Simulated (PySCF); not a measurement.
**CH₆ClFOSi₂: electronic excitations at several levels of theory**

How much do the electronic excitations of CH₆ClFOSi₂ (`F[Si@H](CCl)O[SiH3]`) depend on the level of theory, and what does each level cost?

The runs use PySCF 2.14.0, with density-fitted response routines of our own; the level of theory stands in each step. All values are computed, except where a source is named. Atoms are numbered from 0 throughout.

## Step 1: The starting structure

12 atoms, charge 0, multiplicity 1; geometry from: GFN2-xTB. The atoms were then displaced at random by about 0.01 Å, so the start is not that level's minimum.

Bonds of the start (Å): F0–Si1 1.59, Si1–C2 1.89, C2–Cl3 1.77, Si1–O4 1.60, O4–Si5 1.63, Si1–H6 1.45, C2–H7 1.08, C2–H8 1.11, Si5–H9 1.46, Si5–H10 1.47, Si5–H11 1.45.

## Step 2: Geometry optimisation at PBE0-D3(BJ)/def2-SVP

The job: settings as JSON, then the geometry in Å.

```
{"job": {"xc": "PBE0", "basis": "def2-SVP", "d3": "d3bj", "grid": 1, "shake": 0.01, "kind": "geom"}, "charge": 0, "multiplicity": 1}
F      0.985210     2.218880    -0.534540
Si     0.682050     0.942690     0.367660
C      1.856550    -0.392850    -0.285890
Cl     1.529070    -1.973270     0.447460
O     -0.835110     0.531780     0.095120
Si    -2.200850    -0.337540    -0.093350
H      0.889450     1.316540     1.753880
H      1.819320    -0.516180    -1.361380
H      2.912530    -0.175040    -0.008700
H     -1.840590    -1.559510    -0.807120
H     -2.691850    -0.625490     1.266110
H     -3.066080     0.541720    -0.848280
```

Launch:

```console
$ OMP_NUM_THREADS=1 python probes_run.py task.json out
```

One launch serves the whole session: the jobs run in the order shown.

Output:

```text
step   0  E = -1254.99593464  max force = 0.019394
step   1  E = -1255.00262070  max force = 0.006031
step   2  E = -1255.00317111  max force = 0.001984
step   3  E = -1255.00330797  max force = 0.001853
step   4  E = -1255.00347965  max force = 0.002854
step   5  E = -1255.00375628  max force = 0.004039
step   6  E = -1255.00395425  max force = 0.003340
step   7  E = -1255.00420039  max force = 0.001732
step   8  E = -1255.00429356  max force = 0.001089
step   9  E = -1255.00431623  max force = 0.000616
step  10  E = -1255.00434093  max force = 0.000731
step  11  E = -1255.00436764  max force = 0.001298
step  12  E = -1255.00440082  max force = 0.001847
step  13  E = -1255.00441800  max force = 0.001391
step  14  E = -1255.00442976  max force = 0.000580
step  15  E = -1255.00442839  max force = 0.000250
optimisation converged
```

Run time: 1.9 min. Hardware: 1 thread of Arm Neoverse V1, shared host; peak memory 0.53 GiB.

The steps of the relaxation:

| step | energy from step 0 (eV) | largest force component (eV/Å) |
| --- | --- | --- |
| 0 | 0.0000 | 0.9973 |
| 1 | -0.1819 | 0.3101 |
| 2 | -0.1969 | 0.1020 |
| 3 | -0.2006 | 0.0953 |
| 4 | -0.2053 | 0.1468 |
| 5 | -0.2128 | 0.2077 |
| 6 | -0.2182 | 0.1717 |
| 7 | -0.2249 | 0.0891 |
| 8 | -0.2275 | 0.0560 |
| 9 | -0.2281 | 0.0317 |
| 10 | -0.2287 | 0.0376 |
| 11 | -0.2295 | 0.0667 |
| 12 | -0.2304 | 0.0950 |
| 13 | -0.2308 | 0.0715 |
| 14 | -0.2312 | 0.0298 |
| 15 | -0.2311 | 0.0129 |

Distances of close pairs at the start and the end, largest changes first:

| bond | before (Å) | after (Å) | change (Å) |
| --- | --- | --- | --- |
| Si5–H11 | 1.446 | 1.489 | +0.043 |
| Si1–O4 | 1.595 | 1.634 | +0.039 |
| O4–Si5 | 1.630 | 1.666 | +0.037 |
| Si5–H9 | 1.460 | 1.492 | +0.032 |
| Si1–H6 | 1.451 | 1.480 | +0.029 |
| F0–Si1 | 1.592 | 1.621 | +0.029 |
| C2–Cl3 | 1.773 | 1.795 | +0.022 |
| Si1–C2 | 1.895 | 1.876 | -0.018 |

The final coordinates are the input of the step that follows.

| at the end point | value |
| --- | --- |
| point group (found at 0.08 Å tolerance) | C1 |
| rotational constants (GHz, main isotopes) | 1.706, 1.651, 0.901 |
| dipole moment (D) | 0.94 |

## Step 3: TDDFT and polarisability: HF/def2-SVPD

The job: settings as JSON, then the geometry in Å.

```
{"job": {"kind": "uv", "xc": "HF", "basis": "def2-SVPD", "ip": true}, "charge": 0, "multiplicity": 1}
F      2.294617     1.442627    -0.769898
Si     1.771371     0.248521     0.192611
C      2.813608    -1.263832    -0.190966
Cl     2.146100    -2.632585     0.758524
O      0.206846    -0.061233    -0.161884
Si    -0.939600    -1.232606    -0.463158
H      1.919782     0.702193     1.593423
H      2.763212    -1.531542    -1.257098
H      3.871133    -1.141248     0.083327
H     -0.436088    -2.194267    -1.487234
H     -1.271687    -1.959622     0.794261
H     -2.153856    -0.545503    -0.984146
```

With the program's defaults for keys left out, this is: TDDFT HF/def2-SVPD, vertical, gas phase, core orbitals frozen in the response.

Output:

```text
final grid: 101856 points
cycle   1  E = -1252.5778072024  dE =  3.465e-01  |g| = 7.324e-01  |ddm| = 4.348e+00
cycle   2  E = -1252.6728488151  dE = -9.504e-02  |g| = 4.507e-01  |ddm| = 1.934e+00
cycle   3  E = -1252.7125544958  dE = -3.971e-02  |g| = 6.174e-02  |ddm| = 4.861e-01
cycle   4  E = -1252.7139566662  dE = -1.402e-03  |g| = 1.442e-02  |ddm| = 2.564e-01
cycle   5  E = -1252.7140255103  dE = -6.884e-05  |g| = 5.044e-03  |ddm| = 4.837e-02
cycle   6  E = -1252.7140341735  dE = -8.663e-06  |g| = 1.288e-03  |ddm| = 1.331e-02
cycle   7  E = -1252.7140352347  dE = -1.061e-06  |g| = 4.577e-04  |ddm| = 3.870e-03
cycle   8  E = -1252.7140353440  dE = -1.094e-07  |g| = 1.686e-04  |ddm| = 1.119e-03
cycle   9  E = -1252.7140353612  dE = -1.715e-08  |g| = 3.355e-05  |ddm| = 5.667e-04
cycle  10  E = -1252.7140353620  dE = -8.508e-10  |g| = 9.230e-06  |ddm| = 1.289e-04
converged SCF energy = -1252.7140353620

Static polarisability (au): isotropic 71.609, principal 65.198 73.764 75.866

Singlet excitations
state   eV       nm        f      main configurations
  1   7.7622    159.7   0.01070   H->L+1 0.26, H->L+2 0.17, H->L+13 0.10
  2   8.1958    151.3   0.00377   H-1->L+1 0.26, H-1->L+2 0.15, H-1->L+13 0.13
  3   9.0854    136.5   0.01431   H->L 0.19, H->L+2 0.14, H-3->L+3 0.14
  4   9.1305    135.8   0.00246   H-2->L+3 0.24, H-2->L+2 0.21, H-2->L+1 0.10
  5   9.2283    134.4   0.00957   H->L+3 0.22, H->L 0.15, H-3->L+2 0.09
  6   9.5975    129.2   0.03588   H-1->L 0.34, H-1->L+2 0.17, H-1->L+3 0.15
  7   9.9369    124.8   0.03056   H->L+4 0.26, H->L 0.14
  8   9.9807    124.2   0.09443   H-2->L 0.12, H-3->L+6 0.10, H-2->L+1 0.09
  9  10.0366    123.5   0.02323   H->L+3 0.12, H->L+7 0.11, H-4->L+3 0.08
 10  10.0707    123.1   0.13461   H-3->L+1 0.17, H-3->L 0.13, H->L+3 0.10

Triplet excitations (Tamm-Dancoff, eV): 6.8725 7.2950 8.2788 8.3143
Vertical ionisation energy (delta-SCF) = 10.4375 eV
```

It took 50 s on 1 thread of Arm Neoverse V1, shared host; peak memory 0.73 GiB.

The orbitals next to the gap, with their largest atomic shares:

| orbital | eV | atoms |
| --- | --- | --- |
| HOMO−3 | -12.95 | Si5 28 %, H11 20 %, Cl3 16 % |
| HOMO−2 | -12.70 | Si5 31 %, H10 26 %, O4 19 % |
| HOMO−1 | -12.34 | Cl3 72 %, C2 12 %, Si5 4 % |
| HOMO | -11.78 | Cl3 50 %, C2 20 %, Si1 10 % |
| LUMO | 2.31 | Si1 29 %, Si5 19 %, Cl3 10 % |
| LUMO+1 | 2.40 | Cl3 36 %, Si5 28 %, H10 7 % |
| LUMO+2 | 2.79 | Cl3 38 %, Si5 24 %, H9 7 % |

With each of the 10 states as a Gaussian band of 0.4 eV half-width at 1/e, the curve within the window shown has maxima at 159 nm (ε 490), 124 nm (ε 12,000) L/(mol cm). Beyond the last state computed it falls off for lack of states. The curve at chosen wavelengths:

```
 nm  ε (L/mol/cm)
120          5468
122          9490
124         11715
126         10805
128          7924
131          3958
133          2541
135          1800
137          1339
139           953
141           616
143           367
145           228
148           191
150           234
152           301
154           376
156           442
158           482
160           482
162           441
165           323
167           235
169           156
171            96
173            54
```

Ground-state properties from the same run:

| property | computed |
| --- | --- |
| dipole moment (D) | 0.83 |
| polarisability (Å³) | 10.61 |
| HOMO–LUMO gap (eV) | 14.08 |
| −ε(HOMO) (eV) | 11.78 |

## Step 4: Excited states and response: LDA/def2-SVPD

Same as in step 3 but for these lines:

```diff
@@ -1,2 +1,2 @@
-{"job": {"kind": "uv", "xc": "HF", "basis": "def2-SVPD", "ip": true}, "charge": 0, "multiplicity": 1}
+{"job": {"kind": "uv", "xc": "LDA", "basis": "def2-SVPD", "ip": true}, "charge": 0, "multiplicity": 1}
 F      2.294617     1.442627    -0.769898
```

Method: TDDFT LDA/def2-SVPD, vertical, gas phase, core orbitals frozen in the response.

Output:

```text
coarse grid: 11856 points
cycle   1  E = -1249.9958668370  dE =  4.132e-01  |g| = 9.052e-01  |ddm| = 5.064e+00
cycle   2  E = -1249.2075850148  dE =  7.883e-01  |g| = 2.178e+00  |ddm| = 2.829e+00
cycle   3  E = -1250.1393661980  dE = -9.318e-01  |g| = 2.157e-01  |ddm| = 2.148e+00
cycle   4  E = -1250.1477119226  dE = -8.346e-03  |g| = 1.341e-01  |ddm| = 4.364e-01
cycle   5  E = -1250.1508003407  dE = -3.088e-03  |g| = 4.137e-02  |ddm| = 1.455e-01
cycle   6  E = -1250.1511679289  dE = -3.676e-04  |g| = 8.233e-03  |ddm| = 5.666e-02
cycle   7  E = -1250.1511836734  dE = -1.574e-05  |g| = 2.672e-03  |ddm| = 1.450e-02
cycle   8  E = -1250.1511852629  dE = -1.589e-06  |g| = 1.028e-03  |ddm| = 4.045e-03
final grid: 101856 points
cycle   9  E = -1250.2870632061  dE = -1.743e-05  |g| = 2.163e-03  |ddm| = 5.984e-02
cycle  10  E = -1250.2870611068  dE =  2.099e-06  |g| = 3.944e-03  |ddm| = 8.918e-03
cycle  11  E = -1250.2870642462  dE = -3.139e-06  |g| = 6.694e-04  |ddm| = 4.562e-03
cycle  12  E = -1250.2870643322  dE = -8.602e-08  |g| = 2.066e-04  |ddm| = 1.008e-03
cycle  13  E = -1250.2870643405  dE = -8.324e-09  |g| = 7.689e-05  |ddm| = 2.875e-04
cycle  14  E = -1250.2870643417  dE = -1.239e-09  |g| = 1.782e-05  |ddm| = 9.276e-05
cycle  15  E = -1250.2870643418  dE = -7.094e-11  |g| = 3.599e-06  |ddm| = 2.651e-05
converged SCF energy = -1250.2870643418

Static polarisability (au): isotropic 83.855, principal 74.545 86.907 90.114

Singlet excitations
state   eV       nm        f      main configurations
  1   5.9619    208.0   0.00710   H->L 0.94
  2   6.1345    202.1   0.00505   H->L+1 0.98
  3   6.3635    194.8   0.00760   H-2->L 0.88, H-1->L 0.09
  4   6.4394    192.5   0.00567   H-1->L 0.80, H-2->L 0.09
  5   6.5689    188.7   0.00246   H-1->L+1 0.98
  6   6.6978    185.1   0.00888   H-3->L 0.87, H-1->L 0.09
  7   6.8109    182.0   0.00093   H-2->L+1 0.99
  8   6.8680    180.5   0.00280   H->L+2 0.98
  9   7.0480    175.9   0.00367   H-3->L+1 0.99
 10   7.2947    170.0   0.00538   H-1->L+2 0.54, H->L+3 0.44

Triplet excitations (Tamm-Dancoff, eV): 5.5407 5.9844 6.0276 6.2960
Vertical ionisation energy (delta-SCF) = 10.4337 eV
Vertical electron affinity (delta-SCF) = -0.7771 eV
```

Run time: 2.6 min. Hardware: 1 thread of Arm Neoverse V1, shared host; peak memory 0.75 GiB.

Key values: HOMO -7.20 eV, LUMO -1.48 eV; lowest singlet 5.96 eV.

## Step 5: Ultraviolet spectrum: PBE/def2-SVPD

Same as in step 4 but for these lines:

```diff
@@ -1,2 +1,2 @@
-{"job": {"kind": "uv", "xc": "LDA", "basis": "def2-SVPD", "ip": true}, "charge": 0, "multiplicity": 1}
+{"job": {"kind": "uv", "xc": "PBE", "basis": "def2-SVPD", "ip": true}, "charge": 0, "multiplicity": 1}
 F      2.294617     1.442627    -0.769898
```

With the program's defaults for keys left out, this is: TDDFT PBE/def2-SVPD, vertical, gas phase, core orbitals frozen in the response.

Output:

```text
coarse grid: 11856 points
cycle   1  E = -1254.5538960611  dE =  4.131e-01  |g| = 9.290e-01  |ddm| = 5.081e+00
cycle   2  E = -1253.7933519887  dE =  7.605e-01  |g| = 2.157e+00  |ddm| = 2.783e+00
cycle   3  E = -1254.7048308534  dE = -9.115e-01  |g| = 2.096e-01  |ddm| = 2.095e+00
cycle   4  E = -1254.7132279455  dE = -8.397e-03  |g| = 1.269e-01  |ddm| = 4.534e-01
cycle   5  E = -1254.7160412890  dE = -2.813e-03  |g| = 4.134e-02  |ddm| = 1.427e-01
cycle   6  E = -1254.7164042525  dE = -3.630e-04  |g| = 7.692e-03  |ddm| = 5.586e-02
cycle   7  E = -1254.7164185532  dE = -1.430e-05  |g| = 2.424e-03  |ddm| = 1.406e-02
cycle   8  E = -1254.7164198836  dE = -1.330e-06  |g| = 9.327e-04  |ddm| = 3.909e-03
final grid: 101856 points
cycle   9  E = -1254.9152940429  dE = -3.537e-06  |g| = 1.206e-02  |ddm| = 7.390e-02
cycle  10  E = -1254.9151813928  dE =  1.127e-04  |g| = 2.658e-02  |ddm| = 3.447e-02
cycle  11  E = -1254.9153226962  dE = -1.413e-04  |g| = 1.820e-03  |ddm| = 2.501e-02
cycle  12  E = -1254.9153235252  dE = -8.291e-07  |g| = 3.617e-04  |ddm| = 2.519e-03
cycle  13  E = -1254.9153235550  dE = -2.982e-08  |g| = 1.190e-04  |ddm| = 5.297e-04
cycle  14  E = -1254.9153235579  dE = -2.806e-09  |g| = 2.679e-05  |ddm| = 1.613e-04
cycle  15  E = -1254.9153235580  dE = -1.664e-10  |g| = 5.408e-06  |ddm| = 4.421e-05
converged SCF energy = -1254.9153235580

Static polarisability (au): isotropic 82.427, principal 73.210 85.579 88.493

Singlet excitations
state   eV       nm        f      main configurations
  1   6.0478    205.0   0.00917   H->L 0.95
  2   6.2721    197.7   0.00489   H->L+1 0.98
  3   6.5024    190.7   0.00730   H-2->L 0.90
  4   6.5273    189.9   0.00515   H-1->L 0.84
  5   6.7110    184.7   0.00210   H-1->L+1 0.94
  6   6.7868    182.7   0.00859   H-3->L 0.87
  7   6.9081    179.5   0.00366   H->L+2 0.99
  8   6.9659    178.0   0.00112   H-2->L+1 0.99
  9   7.1847    172.6   0.00510   H-3->L+1 0.99
 10   7.3280    169.2   0.00687   H->L+3 0.75, H-1->L+2 0.22

Triplet excitations (Tamm-Dancoff, eV): 5.5484 5.9957 6.1505 6.4204
Vertical ionisation energy (delta-SCF) = 9.8294 eV
Vertical electron affinity (delta-SCF) = -0.7987 eV
```

Run time: 3.8 min. Hardware: 1 thread of Arm Neoverse V1, shared host; peak memory 0.66 GiB.

In short: HOMO -7.11 eV, LUMO -1.28 eV; lowest singlet 6.05 eV.

## Step 6: TDDFT and polarisability: B3LYP/def2-SVPD

Same as in step 5 but for these lines:

```diff
@@ -1,2 +1,2 @@
-{"job": {"kind": "uv", "xc": "PBE", "basis": "def2-SVPD", "ip": true}, "charge": 0, "multiplicity": 1}
+{"job": {"kind": "uv", "xc": "B3LYP", "basis": "def2-SVPD", "ip": true}, "charge": 0, "multiplicity": 1}
 F      2.294617     1.442627    -0.769898
```

Method: TDDFT B3LYP/def2-SVPD, vertical, gas phase, core orbitals frozen in the response.

Output:

```text
coarse grid: 11856 points
cycle   1  E = -1255.4025230947  dE =  3.892e-01  |g| = 8.905e-01  |ddm| = 4.916e+00
cycle   2  E = -1255.0656586382  dE =  3.369e-01  |g| = 1.606e+00  |ddm| = 2.411e+00
cycle   3  E = -1255.5439932593  dE = -4.783e-01  |g| = 1.181e-01  |ddm| = 1.491e+00
cycle   4  E = -1255.5466066859  dE = -2.613e-03  |g| = 6.703e-02  |ddm| = 2.498e-01
cycle   5  E = -1255.5473688371  dE = -7.622e-04  |g| = 1.846e-02  |ddm| = 6.938e-02
cycle   6  E = -1255.5474344194  dE = -6.558e-05  |g| = 2.713e-03  |ddm| = 2.477e-02
cycle   7  E = -1255.5474361335  dE = -1.714e-06  |g| = 7.856e-04  |ddm| = 5.053e-03
final grid: 101856 points
cycle   8  E = -1255.7013758391  dE = -1.230e-05  |g| = 4.355e-03  |ddm| = 4.864e-02
cycle   9  E = -1255.7013691164  dE =  6.723e-06  |g| = 6.917e-03  |ddm| = 1.159e-02
cycle  10  E = -1255.7013802795  dE = -1.116e-05  |g| = 3.926e-04  |ddm| = 7.140e-03
cycle  11  E = -1255.7013803087  dE = -2.917e-08  |g| = 1.611e-04  |ddm| = 5.918e-04
cycle  12  E = -1255.7013803138  dE = -5.114e-09  |g| = 4.238e-05  |ddm| = 1.925e-04
cycle  13  E = -1255.7013803142  dE = -3.924e-10  |g| = 1.178e-05  |ddm| = 5.891e-05
converged SCF energy = -1255.7013803142

Static polarisability (au): isotropic 79.126, principal 70.953 82.099 84.327

Singlet excitations
state   eV       nm        f      main configurations
  1   6.5340    189.8   0.01294   H->L 0.95
  2   6.9617    178.1   0.00492   H-1->L 0.94
  3   7.1213    174.1   0.00504   H->L+1 0.93
  4   7.5057    165.2   0.00205   H->L+2 0.55, H-2->L+1 0.18, H-2->L 0.16
  5   7.5634    163.9   0.00806   H-2->L+1 0.30, H-2->L 0.29, H->L+2 0.24
  6   7.6015    163.1   0.00431   H-2->L 0.37, H-2->L+1 0.27, H-1->L+1 0.17
  7   7.6394    162.3   0.00486   H-1->L+1 0.59, H-2->L+1 0.19
  8   7.8100    158.8   0.00550   H-3->L 0.75
  9   7.8907    157.1   0.00897   H-3->L+1 0.75
 10   8.0311    154.4   0.00416   H-1->L+2 0.78

Triplet excitations (Tamm-Dancoff, eV): 5.9234 6.3251 6.9284 7.1959
Vertical ionisation energy (delta-SCF) = 10.3557 eV
```

Run time: 3 min. Hardware: 1 thread of Arm Neoverse V1, shared host; peak memory 0.85 GiB.

This run: HOMO -8.25 eV, LUMO -0.55 eV; lowest singlet 6.53 eV.

## Step 7: Excited states and response: PBE0/def2-SVPD

Same as in step 6 but for these lines:

```diff
@@ -1,2 +1,2 @@
-{"job": {"kind": "uv", "xc": "B3LYP", "basis": "def2-SVPD", "ip": true}, "charge": 0, "multiplicity": 1}
+{"job": {"kind": "uv", "xc": "PBE0", "basis": "def2-SVPD", "ip": true}, "charge": 0, "multiplicity": 1}
 F      2.294617     1.442627    -0.769898
```

With the program's defaults for keys left out, this is: TDDFT PBE0/def2-SVPD, vertical, gas phase, core orbitals frozen in the response.

Output:

```text
coarse grid: 11856 points
cycle   1  E = -1254.7517464953  dE =  3.721e-01  |g| = 8.079e-01  |ddm| = 4.795e+00
cycle   2  E = -1254.5376596483  dE =  2.141e-01  |g| = 1.339e+00  |ddm| = 2.161e+00
cycle   3  E = -1254.8703476553  dE = -3.327e-01  |g| = 9.130e-02  |ddm| = 1.267e+00
cycle   4  E = -1254.8718598741  dE = -1.512e-03  |g| = 5.122e-02  |ddm| = 1.900e-01
cycle   5  E = -1254.8723057930  dE = -4.459e-04  |g| = 1.313e-02  |ddm| = 5.421e-02
cycle   6  E = -1254.8723393273  dE = -3.353e-05  |g| = 1.789e-03  |ddm| = 1.857e-02
cycle   7  E = -1254.8723400695  dE = -7.422e-07  |g| = 5.204e-04  |ddm| = 3.634e-03
final grid: 101856 points
cycle   8  E = -1255.0219834881  dE = -9.773e-06  |g| = 7.342e-03  |ddm| = 5.649e-02
cycle   9  E = -1255.0219674065  dE =  1.608e-05  |g| = 1.155e-02  |ddm| = 1.801e-02
cycle  10  E = -1255.0219948264  dE = -2.742e-05  |g| = 7.975e-04  |ddm| = 1.103e-02
cycle  11  E = -1255.0219949719  dE = -1.455e-07  |g| = 1.363e-04  |ddm| = 1.080e-03
cycle  12  E = -1255.0219949759  dE = -4.014e-09  |g| = 5.687e-05  |ddm| = 2.432e-04
cycle  13  E = -1255.0219949767  dE = -7.526e-10  |g| = 1.329e-05  |ddm| = 8.342e-05
converged SCF energy = -1255.0219949767

Static polarisability (au): isotropic 78.535, principal 70.315 81.430 83.859

Singlet excitations
state   eV       nm        f      main configurations
  1   6.6614    186.1   0.01242   H->L 0.92
  2   7.1065    174.5   0.00456   H-1->L 0.90
  3   7.2933    170.0   0.00533   H->L+1 0.88
  4   7.6491    162.1   0.00019   H-2->L+1 0.78, H-2->L 0.09
  5   7.7358    160.3   0.00390   H->L+2 0.55, H-1->L+1 0.15, H-3->L+1 0.11
  6   7.8356    158.2   0.01204   H-2->L 0.70, H-3->L 0.09
  7   7.8647    157.6   0.00287   H-1->L+1 0.56, H->L+2 0.16
  8   8.0555    153.9   0.00733   H-3->L+1 0.39, H-3->L 0.26, H-1->L+1 0.12
  9   8.1007    153.1   0.01025   H-3->L 0.45, H-3->L+1 0.28, H-2->L 0.12
 10   8.3016    149.3   0.01730   H->L+3 0.28, H-1->L+2 0.26, H->L+4 0.25

Triplet excitations (Tamm-Dancoff, eV): 5.9795 6.4038 7.0210 7.2153
Vertical ionisation energy (delta-SCF) = 10.4088 eV
```

It took 3.1 min on 1 thread of Arm Neoverse V1, shared host; peak memory 0.85 GiB.

Key values: HOMO -8.48 eV, LUMO -0.30 eV; lowest singlet 6.66 eV.

## Step 8: TDDFT and polarisability: BHandHLYP/def2-SVPD

Same as in step 7 but for these lines:

```diff
@@ -1,2 +1,2 @@
-{"job": {"kind": "uv", "xc": "PBE0", "basis": "def2-SVPD", "ip": true}, "charge": 0, "multiplicity": 1}
+{"job": {"kind": "uv", "xc": "BHandHLYP", "basis": "def2-SVPD", "ip": true}, "charge": 0, "multiplicity": 1}
 F      2.294617     1.442627    -0.769898
```

Method: TDDFT BHandHLYP/def2-SVPD, vertical, gas phase, core orbitals frozen in the response.

Output:

```text
coarse grid: 11856 points
cycle   1  E = -1255.3299990771  dE =  3.613e-01  |g| = 7.874e-01  |ddm| = 4.640e+00
cycle   2  E = -1255.2812368200  dE =  4.876e-02  |g| = 9.627e-01  |ddm| = 2.031e+00
cycle   3  E = -1255.4496835045  dE = -1.684e-01  |g| = 5.763e-02  |ddm| = 8.769e-01
cycle   4  E = -1255.4502983773  dE = -6.149e-04  |g| = 3.229e-02  |ddm| = 1.223e-01
cycle   5  E = -1255.4504864070  dE = -1.880e-04  |g| = 8.081e-03  |ddm| = 4.516e-02
cycle   6  E = -1255.4504984633  dE = -1.206e-05  |g| = 1.082e-03  |ddm| = 1.437e-02
cycle   7  E = -1255.4504987688  dE = -3.055e-07  |g| = 2.701e-04  |ddm| = 2.335e-03
final grid: 101856 points
cycle   8  E = -1255.5498484824  dE = -6.543e-06  |g| = 1.657e-03  |ddm| = 3.032e-02
cycle   9  E = -1255.5498484724  dE =  9.955e-09  |g| = 1.738e-03  |ddm| = 4.453e-03
cycle  10  E = -1255.5498491326  dE = -6.602e-07  |g| = 1.234e-04  |ddm| = 1.858e-03
cycle  11  E = -1255.5498491357  dE = -3.178e-09  |g| = 6.548e-05  |ddm| = 2.614e-04
cycle  12  E = -1255.5498491366  dE = -8.890e-10  |g| = 1.978e-05  |ddm| = 8.918e-05
converged SCF energy = -1255.5498491366

Static polarisability (au): isotropic 75.502, principal 68.158 78.185 80.164

Singlet excitations
state   eV       nm        f      main configurations
  1   7.0485    175.9   0.01161   H->L 0.67, H->L+1 0.13
  2   7.4666    166.1   0.00433   H-1->L 0.64, H-1->L+1 0.12
  3   8.0426    154.2   0.00749   H->L+1 0.58, H->L 0.10, H-3->L+1 0.08
  4   8.2222    150.8   0.00170   H-2->L+1 0.47, H-2->L 0.14, H->L+2 0.12
  5   8.2985    149.4   0.00562   H->L+2 0.31, H-3->L+1 0.18, H->L+3 0.14
  6   8.6253    143.7   0.01404   H-1->L+1 0.46, H-1->L+2 0.19, H-1->L+3 0.14
  7   8.7761    141.3   0.01202   H-3->L+1 0.24, H->L+1 0.13, H->L+2 0.10
  8   8.7849    141.1   0.01360   H->L+4 0.21, H-2->L 0.20, H-4->L 0.12
  9   9.0742    136.6   0.06306   H->L+3 0.22, H->L+2 0.16, H-2->L 0.10
 10   9.1080    136.1   0.00897   H->L+4 0.37, H-2->L 0.15, H->L+3 0.13

Triplet excitations (Tamm-Dancoff, eV): 6.3316 6.7287 7.6573 7.7552
Vertical ionisation energy (delta-SCF) = 10.8470 eV
```

It took 3.2 min on 1 thread of Arm Neoverse V1, shared host; peak memory 0.85 GiB.

Key values: HOMO -9.77 eV, LUMO 0.56 eV; lowest singlet 7.05 eV.

[end of part 1 of 2]
